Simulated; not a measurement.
# CH6BBrSi2: vertical energies of changing the electron count from a Python script

Wanted for CH6BBrSi2: vertical energies of changing the electron count. SMILES: [SiH3]C1B[SiH]1Br.

Computed with an electronic-structure code, driven from Python. Level of theory: r2SCAN0/def2-SVPD.

## 1. The system

Bond lengths: Si1–C2 1.855 Å, C2–B3 1.544 Å, C2–Si4 1.794 Å, B3–Si4 1.984 Å, Si4–Br5 2.227 Å, Si1–H6 1.494 Å, Si1–H7 1.421 Å, Si1–H8 1.493 Å, C2–H9 1.117 Å, B3–H10 1.231 Å, Si4–H11 1.494 Å. Angles (14 of 21 angles, heavy atoms first): Si1–C2–B3 110.7°, Si1–C2–Si4 114.2°, B3–C2–Si4 72.5°, C2–B3–Si4 59.6°, C2–Si4–B3 47.9°, C2–Si4–Br5 117.8°, B3–Si4–Br5 111.0°, Si1–C2–H9 119.0°, B3–C2–H9 113.7°, Si4–C2–H9 117.6°, C2–Si1–H6 108.8°, C2–Si1–H7 112.7°, C2–Si1–H8 106.1°, C2–B3–H10 150.7°.

Input file ch6bbrsi2.xyz:

```xyz
11

Si   -1.24890   -0.07410    1.04870
C     0.00880    0.63460   -0.11610
B     1.42840    0.15700    0.25740
Si    0.54910   -0.50140   -1.39510
Br    1.51330    0.35850   -3.20890
H    -1.29720    0.77360    2.27740
H    -1.00090   -1.43800    1.35940
H    -2.57430    0.09750    0.38320
H    -0.04660    1.71920   -0.37760
H     2.40910    0.18290    1.00120
H     0.32450   -1.96670   -1.20890
```

## 2. Script

ip_ch6bbrsi2.py reads:

```python
"""Vertical ionisation energy of CH6BBrSi2."""

import dft as az


def single_point(molecule, charge=0, unpaired=0):
    calc = molecule.calculation().basis(gaussian="def2-SVPD").functional("R2SCAN0")
    if charge:
        calc = calc.charge(charge)
    if unpaired:
        calc = calc.spin("collinear", total=unpaired)
    return calc.run(threads=1, backend="cpu").report["free_energy_ev"]


def main() -> None:
    geometry = az.Crystal.molecule_from_extxyz("ch6bbrsi2.xyz")

    # delta-SCF style differences, no relaxation
    parent = single_point(geometry, 0, 0)
    cation = single_point(geometry, 1, 1)
    print(f"E(N)   = {parent:.5f} eV")
    print(f"E(N-1) = {cation:.5f} eV  (1 unpaired)")
    print(f"vertical ionisation energy {cation - parent:.3f} eV")


if __name__ == "__main__":
    main()
```

## 3. The input behind the calls

The engine receives this input (first run):

```yaml
crystal:
  periodic: [false, false, false]
  atoms:
    - { symbol: Si, position_ang: [-1.2489, -0.0741, 1.0487] }
    - { symbol: C, position_ang: [0.0088, 0.6346, -0.1161] }
    - { symbol: B, position_ang: [1.4284, 0.157, 0.2574] }
    - { symbol: Si, position_ang: [0.5491, -0.5014, -1.3951] }
    - { symbol: Br, position_ang: [1.5133, 0.3585, -3.2089] }
    - { symbol: H, position_ang: [-1.2972, 0.7736, 2.2774] }
    - { symbol: H, position_ang: [-1.0009, -1.438, 1.3594] }
    - { symbol: H, position_ang: [-2.5743, 0.0975, 0.3832] }
    - { symbol: H, position_ang: [-0.0466, 1.7192, -0.3776] }
    - { symbol: H, position_ang: [2.4091, 0.1829, 1.0012] }
    - { symbol: H, position_ang: [0.3245, -1.9667, -1.2089] }
basis:
  gaussian:
    orbitals: def2-SVPD
hamiltonian:
  xc: r2scan0
```

## 4. Running it

The run is started by

```bash
> python ip_ch6bbrsi2.py
```

The log of the run:

```text
E(N)   = -87593.60165 eV
E(N-1) = -87585.91378 eV  (1 unpaired)
vertical ionisation energy 7.688 eV
```

Run time: 72 s. Hardware: 1 thread of Arm Neoverse V1, shared host; peak memory 0.86 GiB.

## 5. What changed from run to run

The engine's inputs for the other runs:

Run 2, against run 1:

```diff
@@ -19,0 +20,4 @@
+magnetization:
+  spin_polarized: true
+  initial_magnetization: 1.0
+total_charge: 1.0
```

## 6. The engine's runs

The 2 runs, in the order started:

```csv
run,system,unpaired or total moment,energy (eV),<S²>,SCF cycles,CPU time (s)
1,CH6BBrSi2,not set,-87593.6017,0.00,16,19
2,"CH6BBrSi2, charge +1",1,-87585.9138,0.76,21,53
```

Totals carry meaning only in balanced differences at one level of theory.

## 7. Results

| quantity | value |
| --- | --- |
| vertical ionisation energy | 7.688 eV |
| runs compared | 2 |

**Reading.** The ionisation energy is a difference of two total energies at the neutral geometry. At this unrelaxed geometry removing an electron costs 7.69 eV. The geometry is a force-field or estimated start, not a minimum of this method, and the basis set is short of its limit. All parts are taken at fixed geometry, without zero-point energy. At an unrelaxed start these energies can be a whole eV from those at the minimum, and a small affinity can change sign.
